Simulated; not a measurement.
# TiAs2: one candidate structure, part 3 of 4

Aim: relax TiAs2 from this start, Fe2P type (P-62m, No. 189), and see where it ends.

DFT PBE, scalar-relativistic, plane waves, PAW. Earlier steps stand in the parts before.

**4. Rough relaxation on the coarse mesh**

input.yaml

```yaml
crystal:
  lattice:
    - [7.240944163, 0.0, 0.0]
    - [-3.6204720815, 6.2708415925, 0.0]
    - [0.0, 0.0, 3.428775349]
  atoms:
    - { symbol: Ti, position: [0.3333333333, 0.6666666667, 0.0] }
    - { symbol: Ti, position: [0.6666666667, 0.3333333333, 0.0] }
    - { symbol: Ti, position: [0.0, 0.0, 0.5] }
    - { symbol: As, position: [0.2695173943, 0.0, 0.0] }
    - { symbol: As, position: [0.7304826057, 0.7304826057, 0.0] }
    - { symbol: As, position: [0.0, 0.2695173943, 0.0] }
    - { symbol: As, position: [0.6035975425, 0.0, 0.5] }
    - { symbol: As, position: [0.3964024575, 0.3964024575, 0.5] }
    - { symbol: As, position: [0.0, 0.6035975425, 0.5] }
basis:
  ecutwfc: 420
kpoints:
  mp_grid: { grid: [3, 3, 6] }
hamiltonian:
  xc: pbe
scf:
  occupations: { method: gaussian, width: 0.1 }
  lower_state_search: "off"
output:
  forces: true
  stress: true
  eigenvalues: true
relax:
  adjacent_minimum: "off"
  f_tol: 0.04
  max_steps: 70
  cell: { stress_tol: 0.4 }
```

The run is started by

```bash
$ dft run input.yaml --threads 1 --pin off --max-ram 2560MiB --backend cpu --events-out ev --progress --plain --runs-dir out
```

Log:

```text
Warning: RAYON_NUM_THREADS=1 ignored (pool sized by the plan → 1); use --threads N
Engine: dft, aarch64-unknown-linux-gnu
Pseudopotentials: kind: paw
Pseudopotential: Ti, paw, valence charge 12, recommended cutoff 420 eV (normal), Ti.paw
Pseudopotential: As, paw, valence charge 15, recommended cutoff 420 eV (normal), As.paw
Functional definition: PBE
  parameter kappa = 0.804
  parameter beta = 0.06672455060314922
  exchange = pbe_x(kappa = kappa, mu = beta*pi^2/3)
  correlation = pbe_c(beta = beta)
Crystal: 9 atoms, lattice volume = 155.690 Å³
Basis set: ecut = 420 eV, 3023 PW (Γ), exchange–correlation on 100×100×48 points (8 copies of the dense FFT grid, shifted against one another)
Bands: 76, of which v1, the nominal top of the filled ones, is band 63 counted from 1 (62 counted from 0)
Symmetry: 12 space group operations
Space group: P-62m (ITA 189), of the structure as read, at distance tolerance 5.4e-5 Å
k-points: 12 of 54 (time reversal used)
Non-local potential: Ti, projectors of the file, l = 0: 3, l = 1: 2, l = 2: 3, l = 3: 1
Non-local potential: As, projectors of the file, l = 0: 2, l = 1: 2, l = 2: 3, l = 3: 1
PAW form: soft (Blöchl's): semilocal exchange-correlation on the pseudo side does not see the compensation charge
PAW one-centre angular grid: Ti, 590 points (default); XC on 64 Gauss nodes
PAW one-centre angular grid: As, 590 points (default); XC on 64 Gauss nodes
Initial density: superposition of atomic densities (neutral atoms: chi_scale 0, normalization atom), corrected by the library's trained network
Initial wavefunctions: pseudopotential atomic-orbital guess
Functional: x = pbe(κ = 0.804, μ = 0.2195149727645171), c = pbe(β = 0.06672455060314922)
SCF iter   1: F=—  HF=-36639.633087 eV  |F-HF|=—  |Δ(HF+E_count)|=         —  Δρ=4.64e-3  dr2=2.60e-2  ethr=1.77e-3  ⟨swp⟩=5.6  Hψ=3236  notcnv=0
preconditioner: auto → Kerker (q_TF=auto, 2.634 Å⁻¹)  [metal: Δε(μ)=0.083 eV  Ē_g=6.798 eV  σ=0.100 eV  W_gap=0.44  n_scr=44 (ndim 8)  ℏωp=19.3 eV  f_vac=0.000  D(μ)=5.09/eV (n_scr^D=32)]
SCF iter   2: F=—  HF=-36639.632598 eV  |F-HF|=—  |Δ(HF+E_count)|=   4.89e-4  Δρ=2.67e-3  dr2=1.03e-2  ethr=2.07e-5  ⟨swp⟩=1.0  Hψ=1056  notcnv=0
SCF iter   3: F=—  HF=-36639.633375 eV  |F-HF|=—  |Δ(HF+E_count)|=   7.77e-4  Δρ=5.70e-4  dr2=8.11e-4  ethr=8.20e-6  ⟨swp⟩=2.0  Hψ=1587  notcnv=0
SCF iter   4: F=—  HF=-36639.632799 eV  |F-HF|=—  |Δ(HF+E_count)|=   5.76e-4  Δρ=2.89e-4  dr2=1.89e-4  ethr=6.44e-7  ⟨swp⟩=2.0  Hψ=1589  notcnv=0
SCF iter   5: F=—  HF=-36639.632767 eV  |F-HF|=—  |Δ(HF+E_count)|=   3.17e-5  Δρ=8.36e-5  dr2=1.50e-5  ethr=1.50e-7  ⟨swp⟩=2.0  Hψ=1589  notcnv=0
SCF iter   6: F=—  HF=-36639.632766 eV  |F-HF|=—  |Δ(HF+E_count)|=   9.69e-7  Δρ=2.03e-5  dr2=8.22e-7  ethr=1.19e-8  ⟨swp⟩=2.0  Hψ=1590  notcnv=0
SCF iter   7: F=-36639.632766 eV  HF=-36639.632766 eV  |F-HF|=2.75e-8  |Δ(HF+E_count)|=   1.83e-7  Δρ=5.99e-6  dr2=6.16e-8  ethr=7.94e-11  ⟨swp⟩=5.8  Hψ=3891  notcnv=0
SCF 1 converged in 7 iterations: F = -36639.632766 eV  dr2 = 6.16e-8
relax step   1: F+E_penalty+E_count = -36639.63276620 eV  Δ(F+E_penalty+E_count) = +0.000e0 eV  max|allowed force component| = 9.481e-2 eV/Å  Δτ_max = 0.0000 Å  P = +0.175 GPa  Ω = 155.690 Å³  (7 SCF iters, dr2 threshold 1.00e-7 eV, accepted)
Crystal: 9 atoms, lattice volume = 156.965 Å³
Basis set: ecut = 420 eV, 3071 PW (Γ), exchange–correlation on 100×100×48 points (8 copies of the dense FFT grid, shifted against one another)
Initial density: handed on by an earlier stage of this run
Initial wavefunctions: those handed on with the density
iter 1 solved again at ethr=9.23e-6 eV; its pass at ethr=3.10e-3 eV (dr2=1.16e-2 eV) is discarded
SCF iter   1: F=—  HF=-36639.640552 eV  |F-HF|=—  |Δ(HF+E_count)|=         —  Δρ=2.61e-3  dr2=1.11e-2  ethr=9.23e-6  ⟨swp⟩=1.4  Hψ=3920  notcnv=0
preconditioner: auto → Kerker (q_TF=auto, 2.630 Å⁻¹)  [metal: Δε(μ)=0.105 eV  Ē_g=6.749 eV  σ=0.100 eV  W_gap=0.46  n_scr=44 (ndim 8)  ℏωp=19.2 eV  f_vac=0.000  D(μ)=6.04/eV (n_scr^D=44)]
SCF iter   2: F=—  HF=-36639.639350 eV  |F-HF|=—  |Δ(HF+E_count)|=   1.20e-3  Δρ=1.51e-3  dr2=3.77e-3  ethr=8.79e-6  ⟨swp⟩=1.2  Hψ=915  notcnv=0
SCF iter   3: F=—  HF=-36639.638745 eV  |F-HF|=—  |Δ(HF+E_count)|=   6.05e-4  Δρ=2.13e-4  dr2=9.00e-5  ethr=2.99e-6  ⟨swp⟩=2.0  Hψ=1145  notcnv=0
SCF iter   4: F=—  HF=-36639.638780 eV  |F-HF|=—  |Δ(HF+E_count)|=   3.42e-5  Δρ=7.38e-5  dr2=9.13e-6  ethr=7.14e-8  ⟨swp⟩=2.0  Hψ=1455  notcnv=0
SCF iter   5: F=—  HF=-36639.638773 eV  |F-HF|=—  |Δ(HF+E_count)|=   6.58e-6  Δρ=3.45e-5  dr2=2.21e-6  ethr=7.25e-9  ⟨swp⟩=2.0  Hψ=1634  notcnv=0
SCF iter   6: F=-36639.638773 eV  HF=-36639.638773 eV  |F-HF|=6.82e-8  |Δ(HF+E_count)|=   3.30e-7  Δρ=9.98e-6  dr2=2.11e-7  ethr=7.14e-10  ⟨swp⟩=5.4  Hψ=3714  notcnv=0
SCF 2 converged in 6 iterations: F = -36639.638773 eV  dr2 = 2.11e-7
relax step   2: F+E_penalty+E_count = -36639.63877253 eV  Δ(F+E_penalty+E_count) = -6.006e-3 eV  max|allowed force component| = 7.014e-2 eV/Å  Δτ_max = 0.0457 Å  P = -0.376 GPa  Ω = 156.965 Å³  energy of the carried Pulay correction = -1.993e-4 eV  (6 SCF iters, dr2 threshold 9.00e-7 eV, accepted)
Crystal: 9 atoms, lattice volume = 156.203 Å³
Basis set: ecut = 420 eV, 3035 PW (Γ), exchange–correlation on 100×100×48 points (8 copies of the dense FFT grid, shifted against one another)
iter 1 solved again at ethr=2.68e-6 eV; its pass at ethr=3.10e-3 eV (dr2=3.38e-3 eV) is discarded
SCF iter   1: F=—  HF=-36639.642148 eV  |F-HF|=—  |Δ(HF+E_count)|=         —  Δρ=1.10e-3  dr2=3.25e-3  ethr=2.68e-6  ⟨swp⟩=2.0  Hψ=3743  notcnv=0
preconditioner: auto → Kerker (q_TF=auto, 2.632 Å⁻¹)  [metal: Δε(μ)=0.106 eV  Ē_g=6.756 eV  σ=0.100 eV  W_gap=0.48  n_scr=44 (ndim 8)  ℏωp=19.3 eV  f_vac=0.000  D(μ)=5.95/eV (n_scr^D=44)]
SCF iter   2: F=—  HF=-36639.641890 eV  |F-HF|=—  |Δ(HF+E_count)|=   2.58e-4  Δρ=6.11e-4  dr2=1.07e-3  ethr=2.58e-6  ⟨swp⟩=1.2  Hψ=914  notcnv=0
SCF iter   3: F=—  HF=-36639.641754 eV  |F-HF|=—  |Δ(HF+E_count)|=   1.36e-4  Δρ=7.64e-5  dr2=1.75e-5  ethr=8.47e-7  ⟨swp⟩=2.0  Hψ=997  notcnv=0
SCF iter   4: F=—  HF=-36639.641771 eV  |F-HF|=—  |Δ(HF+E_count)|=   1.72e-5  Δρ=3.12e-5  dr2=1.91e-6  ethr=1.39e-8  ⟨swp⟩=2.0  Hψ=1635  notcnv=0
iter 5 did not close the SCF: its close was put off for the readings that it lacked (scf_convergence_deferred on its scf_iter line)
SCF iter   5: F=-36639.641770 eV  HF=-36639.641770 eV  |F-HF|=1.68e-7  |Δ(HF+E_count)|=   1.29e-6  Δρ=1.41e-5  dr2=4.18e-7  ethr=1.52e-9  ⟨swp⟩=2.0  Hψ=1634  notcnv=0
SCF iter   6: F=-36639.641770 eV  HF=-36639.641770 eV  |F-HF|=1.10e-8  |Δ(HF+E_count)|=   6.35e-8  Δρ=4.20e-6  dr2=3.80e-8  ethr=3.32e-10  ⟨swp⟩=2.1  Hψ=2764  notcnv=0
the search or the solves at the SCF's close seem to have found levels that the self-consistency loop had missed (the run counts 1). By its estimate they hold under 1e-12 electrons; where the run keeps them, the occupations were computed again with them
SCF 3 converged in 6 iterations: F = -36639.641770 eV  dr2 = 3.80e-8
relax step   3: F+E_penalty+E_count = -36639.64176990 eV  Δ(F+E_penalty+E_count) = -2.997e-3 eV  max|allowed force component| = 9.293e-3 eV/Å  Δτ_max = 0.0094 Å  P = +0.048 GPa  Ω = 156.203 Å³  energy of the carried Pulay correction = -8.038e-5 eV  (6 SCF iters, dr2 threshold 9.00e-7 eV, accepted)
Initial wavefunctions: pseudopotential atomic-orbital guess (no wavefunctions were taken with the density)
iter 1 solved again at ethr=2.18e-8 eV; its pass at ethr=3.10e-3 eV (dr2=2.75e-5 eV) is discarded
SCF iter   1: F=—  HF=-36639.641834 eV  |F-HF|=—  |Δ(HF+E_count)|=         —  Δρ=5.87e-5  dr2=1.60e-7  ethr=2.18e-8  ⟨swp⟩=2.5  Hψ=5072  notcnv=0
preconditioner: auto → Kerker (q_TF=auto, 2.632 Å⁻¹)  [metal: Δε(μ)=0.104 eV  Ē_g=6.762 eV  σ=0.100 eV  W_gap=0.47  n_scr=44 (ndim 8)  ℏωp=19.3 eV  f_vac=0.000  D(μ)=5.95/eV (n_scr^D=44)]
SCF iter   2: F=—  HF=-36639.641878 eV  |F-HF|=—  |Δ(HF+E_count)|=   4.41e-5  Δρ=2.99e-5  dr2=5.25e-8  ethr=1.27e-10  ⟨swp⟩=2.3  Hψ=1682  notcnv=0
iter 3 did not close the SCF: its close was put off for the readings that it lacked (scf_convergence_deferred on its scf_iter line)
SCF iter   3: F=-36639.641884 eV  HF=-36639.641884 eV  |F-HF|=9.49e-9  |Δ(HF+E_count)|=   5.86e-6  Δρ=1.78e-6  dr2=3.92e-9  ethr=4.16e-11  ⟨swp⟩=2.1  Hψ=1050  notcnv=0
iter 4 did not close the SCF: its close was put off for the readings that it lacked (scf_convergence_deferred on its scf_iter line)
SCF iter   4: F=-36639.641884 eV  HF=-36639.641884 eV  |F-HF|=5.24e-9  |Δ(HF+E_count)|=   5.20e-9  Δρ=1.11e-6  dr2=1.14e-9  ethr=3.11e-12  ⟨swp⟩=2.2  Hψ=1547  notcnv=0
iter 5 did not close the SCF: its close was put off for the readings that it lacked (scf_convergence_deferred on its scf_iter line)
SCF iter   5: F=-36639.641884 eV  HF=-36639.641884 eV  |F-HF|=5.82e-11  |Δ(HF+E_count)|=   5.60e-9  Δρ=1.77e-7  dr2=4.97e-11  ethr=1.00e-12  ⟨swp⟩=2.0  Hψ=1635  notcnv=0
SCF iter   6: F=-36639.641884 eV  HF=-36639.641884 eV  |F-HF|=7.28e-12  |Δ(HF+E_count)|=  2.91e-11  Δρ=6.22e-8  dr2=5.25e-12  ethr=1.00e-12  ⟨swp⟩=2.0  Hψ=2088  notcnv=0
SCF 4 converged in 6 iterations: F = -36639.641884 eV  dr2 = 5.25e-12
relax step   4: F+E_penalty+E_count = -36639.64188401 eV  Δ(F+E_penalty+E_count) = -1.141e-4 eV  max|allowed force component| = 9.286e-3 eV/Å  Δτ_max = 0.0000 Å  P = +0.047 GPa  Ω = 156.203 Å³  stress off target by 6.47e-2 GPa  SCF on the basis re-selected at this cell (its energy is not comparable with the rows above)  (6 SCF iters)
basis re-selected at this cell: Δ(F+E_penalty+E_count) = -1.141e-4 eV, ΔP = -0.000 GPa vs the last step (what re-selecting the basis moved, of the pressure what is left beyond the Pulay correction that the steps carried, after the strain that the cell walked since its last selection, with what the two solves' SCF thresholds leave and, on support functions, any second-order correction that the steps lacked; it is no measure of the basis error at this ecutwfc). This SCF's stress stands 6.47e-2 GPa from its target on what of the cell is left free (relax.cell.stress_tol is 4.00e-1 GPa) and its largest allowed force component is 9.29e-3 eV/Å (relax.f_tol is 4.00e-2 eV/Å): within both
SCF converged after 6 iterations
Free energy (F): -36639.641884 eV
Harris-Foulkes:  -36639.641884 eV  (|F-HF|=7.28e-12)
Internal energy: -36639.612123 eV  (E = F + TS)
E sigma→0 (E₀):  -36639.627004 eV
Entropy (-TS):   -0.029761 eV (-3.307 meV/atom)
Fermi energy:    13.430956 eV
--- Per-component energies (eV) ---
  E_band       = -1574.990835
  E_kinetic    = 1440.200208
  E_local      = -10916.590927  (includes V_loc(G=0)·N_el)
  E_nonlocal   = -3998.459523
  E_hartree    = 5933.881302
  E_xc         = -772.419538
  E_vxc        = -848.002302  (∫ρ·V_xc dr)
  E_paw        = -14153.654222  (= ΣΔE_a)
  E_vpaw       = 880.098466  (= ΣTr[D̂ρ^β])
  E_aug_tail   = 0.000440  (compensation charges beyond the density's cutoff)
  E_ewald      = -14172.569862
  E_smearing   = -0.029761  (= −TS)
  E_closure    = 0.000000  (closes the sum)
  Σ components = -36639.641884   (vs F -36639.641884, Δ=0.00e0)
--- Forces (eV/Å), atoms counted from 1 ---
  atom   1  Ti    -0.00000000     0.00000000     0.00000000
  atom   2  Ti    -0.00000000     0.00000000     0.00000000
  atom   3  Ti     0.00000000    -0.00000000     0.00000000
  atom   4  As     0.00928610     0.00000000     0.00000000
  atom   5  As    -0.00464305    -0.00804200     0.00000000
  atom   6  As    -0.00464305     0.00804200     0.00000000
  atom   7  As    -0.00470307    -0.00000000     0.00000000
  atom   8  As     0.00235154     0.00407298     0.00000000
  atom   9  As     0.00235154    -0.00407298     0.00000000
  max |Σ_I F_I| component: 6.94e-17 eV/Å
--- Stress (GPa, compression-positive) ---
        0.064663      -0.000000       0.000000
       -0.000000       0.064663       0.000000
        0.000000       0.000000       0.012853
  P = ⅓ Tr σ = 0.0474 GPa (0.474 kbar)
--- Band table (eV; the first three rows and the last of 12) ---
  k-point 0: bands = ["-43.6599", "-43.6592", "-43.1929", "-22.1110", "-22.1110", "-22.1100", "-22.1056", "-22.1049", "-22.1049", "-22.0435", "-22.0435", "-22.0429", "-22.0416", "-22.0374", "-22.0374", "-22.0165", "-22.0161", "-22.0161", "-21.8863", "-21.8863", "-21.8825", "-21.8742", "-21.8742", "-21.8731", "-21.8729", "-21.8688", "-21.8688", "-21.8614", "-21.8614", "-21.8580", "-21.8517", "-21.8468", "-21.8468", "-19.9305", "-19.9243", "-19.9183", "-19.9183", "-19.9057", "-19.9057", "-19.4901", "-19.4901", "-19.4716", "-0.2596", "2.1682", "2.1682", "2.5768", "2.5768", "4.4751", "7.5900", "8.7332", "9.6787", "9.6787", "12.0024", "12.0503", "12.1432", "12.1432", "12.4664", "12.4664", "12.5802", "12.5956", "12.5956", "12.6571", "12.6571", "13.1317", "14.2451", "14.2451", "14.4831", "14.4831", "15.3555", "15.3555", "15.8738", "15.8738", "16.9800", "16.9837", "17.0168", "17.0168"]
  k-point 1: bands = ["-43.6587", "-43.6581", "-43.1916", "-22.1097", "-22.1097", "-22.1087", "-22.1060", "-22.1054", "-22.1054", "-22.0434", "-22.0434", "-22.0427", "-22.0414", "-22.0391", "-22.0391", "-22.0163", "-22.0155", "-22.0155", "-21.8845", "-21.8845", "-21.8819", "-21.8749", "-21.8749", "-21.8737", "-21.8712", "-21.8686", "-21.8686", "-21.8633", "-21.8633", "-21.8580", "-21.8514", "-21.8463", "-21.8463", "-19.9466", "-19.9415", "-19.9157", "-19.9157", "-19.9033", "-19.9033", "-19.4941", "-19.4858", "-19.4858", "0.0603", "2.3883", "2.3883", "2.7677", "2.7677", "4.4582", "7.9563", "8.5156", "9.8849", "9.8849", "10.6959", "10.6959", "10.9360", "10.9360", "11.2561", "12.0600", "12.5917", "12.7845", "12.7845", "13.1336", "13.1336", "13.9081", "14.0347", "14.0347", "14.7844", "14.7844", "15.3234", "15.3234", "15.6713", "15.8652", "15.8652", "17.0502", "17.0502", "17.2078"]
  k-point 2: bands = ["-43.6565", "-43.6559", "-43.1890", "-22.1073", "-22.1073", "-22.1068", "-22.1063", "-22.1062", "-22.1062", "-22.0435", "-22.0435", "-22.0429", "-22.0422", "-22.0422", "-22.0403", "-22.0159", "-22.0142", "-22.0142", "-21.8808", "-21.8808", "-21.8802", "-21.8762", "-21.8762", "-21.8751", "-21.8682", "-21.8682", "-21.8673", "-21.8673", "-21.8672", "-21.8580", "-21.8518", "-21.8452", "-21.8452", "-19.9787", "-19.9756", "-19.9106", "-19.9106", "-19.8981", "-19.8981", "-19.5388", "-19.4771", "-19.4771", "0.9843", "2.9502", "2.9502", "3.2163", "3.2163", "3.8301", "8.3490", "8.8875", "8.8875", "8.9754", "8.9833", "8.9833", "10.8453", "10.8453", "11.2466", "11.7166", "12.1431", "12.5354", "12.5354", "12.7591", "12.7591", "13.3361", "13.3361", "14.1940", "14.9125", "14.9535", "14.9535", "15.2422", "15.2422", "16.0856", "16.1988", "16.6085", "16.6085", "17.2422"]
  k-point 11: bands = ["-43.6551", "-43.6551", "-43.1876", "-22.1072", "-22.1070", "-22.1070", "-22.1055", "-22.1055", "-22.1050", "-22.0438", "-22.0435", "-22.0428", "-22.0428", "-22.0421", "-22.0421", "-22.0145", "-22.0145", "-22.0134", "-21.8816", "-21.8778", "-21.8778", "-21.8777", "-21.8777", "-21.8745", "-21.8703", "-21.8703", "-21.8654", "-21.8654", "-21.8637", "-21.8626", "-21.8536", "-21.8441", "-21.8441", "-19.9937", "-19.9937", "-19.9107", "-19.9018", "-19.9018", "-19.8929", "-19.5610", "-19.4727", "-19.4727", "2.7296", "2.9902", "2.9902", "3.0977", "3.0977", "3.2063", "8.2525", "8.3712", "8.3712", "8.6309", "9.0460", "9.0460", "11.0146", "11.0929", "11.0929", "11.4689", "11.4689", "11.8261", "12.0904", "12.7849", "12.7849", "13.5956", "13.5956", "14.0400", "15.3716", "15.4840", "15.4840", "15.5985", "15.5985", "15.7050", "16.2731", "16.2731", "16.5112", "16.7116"]
--- Relaxed structure (3 steps of the walk, 3 accepted, 1 SCFs on fresh bases) ---
  F+E_penalty+E_count = -36639.64188401 eV   max|allowed force component| = 9.286e-3 eV/Å   (the final SCF, on the basis selected at the relaxed cell)
  cell:  # Å, volume = 156.2029 Å³
    - [7.217256963757105, 0.0, 0.0]
    - [-3.6086284818785526, 6.250327876253798, 0.0]
    - [0.0, 0.0, 3.462692972206883]
  atoms:
    - { symbol: Ti, position: [0.33333333333333337, 0.6666666666666669, 0.0] }
    - { symbol: Ti, position: [0.6666666666666667, 0.3333333333333333, 0.0] }
    - { symbol: Ti, position: [-2.0993782641655054e-20, -1.536851553674902e-20, 0.49999999999999994] }
    - { symbol: As, position: [0.2679623397708207, -1.536851553674904e-20, 0.0] }
    - { symbol: As, position: [0.7320376602291794, 0.7320376602291793, 0.0] }
    - { symbol: As, position: [-2.7755575615628914e-17, 0.2679623397708206, 0.0] }
    - { symbol: As, position: [0.5982174288428799, -1.5368515536749062e-20, 0.49999999999999994] }
    - { symbol: As, position: [0.40178257115712024, 0.4017825711571202, 0.49999999999999994] }
    - { symbol: As, position: [-5.551115123125783e-17, 0.5982174288428798, 0.49999999999999994] }
```

Wall time 85 s (1 thread of Arm Neoverse V1, shared host); peak memory 0.44 GiB.

Step by step:

```
step  E - E(step 1) (eV/cell)  largest force component (eV/Å)  pressure (GPa)  volume (Å³)
   1                   0.0000                          0.0948            0.18       155.69
   2                  -0.0060                          0.0701           -0.38       156.97
   3                  -0.0090                          0.0093            0.05       156.20
   4                  -0.0091                          0.0093            0.05       156.20
```

Step 1 is the start. Step 4 repeats the geometry before it on a plane-wave basis chosen anew for that cell, so its energy need not be comparable with the rows above.

|  | before | after | change |
| --- | --- | --- | --- |
| a (Å) | 7.241 | 7.217 | -0.3 % |
| b (Å) | 7.241 | 7.217 | -0.3 % |
| c (Å) | 3.429 | 3.463 | +1.0 % |
| volume (Å³/atom) | 17.30 | 17.36 | +0.3 % |
| shortest distance (Å) | 2.598 | 2.596 | -0.1 % |
| space group (0.01 Å) | P-62m | P-62m | same |

Forces and stress were held to the start's 12 operations: a distortion of lower symmetry was not tested.

(Continued in part 4 of 4.)
